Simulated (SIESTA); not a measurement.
**CmAs in SIESTA: convergence with Tolerance**

CmAs:

```
CELL_PARAMETERS angstrom
0.00000 2.95050 2.95050
2.95050 0.00000 2.95050
2.95050 2.95050 0.00000
ATOMIC_POSITIONS crystal
Cm 0.52265 0.51068 0.48384
As 0.00092 0.99598 0.01162
```

The cell isn't the ideal one: atoms moved at random, drawn with an rms of 0.05 Å.

```yaml
Program: SIESTA 5.4.2
Task: single point
Functional: PBE
Potentials_or_basis: PseudoDojo 0.4 standard with unnamed-code NC actinides (PBE files)
Basis: DZP (energy shift 0.003 Ry; two zetas on semicore shells)
Grid_cutoff: 800 Ry
Energy_shift: 0.003 Ry
k_mesh: 6 × 6 × 6
Occupations: fermi-dirac, width 0.05 eV
Spin: collinear spin, ferromagnetic start
Starting_moments: "[7.0, 0.0] μB"
```

These are the settings of the first run; the series varies Tolerance, with any setting tied to it.

Hardware: 1 thread of Arm Neoverse V2 (shared host).

The values tried are 0.1, 0.01, 0.001, 0.0001, 1e-05, 1e-06, loosest first. From which on does the pressure stay within 0.1 GPa of the tightest run that finished?

From 0.01 on.

| Tolerance | energy less the tightest run, at zero smearing (meV/atom) | pressure (GPa) | largest site moment (μB) | SCF cycles | CPU time (s) | peak memory (GiB) |
| --- | --- | --- | --- | --- | --- | --- |
| 0.1 | 5.59 | 2.61 | 7.12 | 3 | 90 | 0.41 |
| 0.01 | 0.07 | 2.11 | 7.13 | 6 | 120 | 0.42 |
| 0.001 | 0.00 | 2.10 | 7.13 | 10 | 150 | 0.43 |
| 0.0001 | 0.00 | 2.10 | 7.13 | 13 | 180 | 0.44 |
| 1e-05 | 0.00 | 2.10 | 7.13 | 15 | 200 | 0.43 |
| 1e-06 | 0.00 | 2.10 | 7.13 | 17 | 220 | 0.43 |

Against the tightest run, the energy stays within 1 meV/atom from 0.01 on; the largest site moment stays within 0.02 μB from 0.1 on. The tightest run that finished is the yardstick and may itself not be fully converged.

Caveat, for the tightest run too: the magnetic or orbital state may not be the lowest; short orbitals over semicore shells can move pressures by several GPa; the basis of atomic orbitals isn't converged, which shifts pressures, moduli and gaps. The state reached can hang on the start; a lower one may exist.
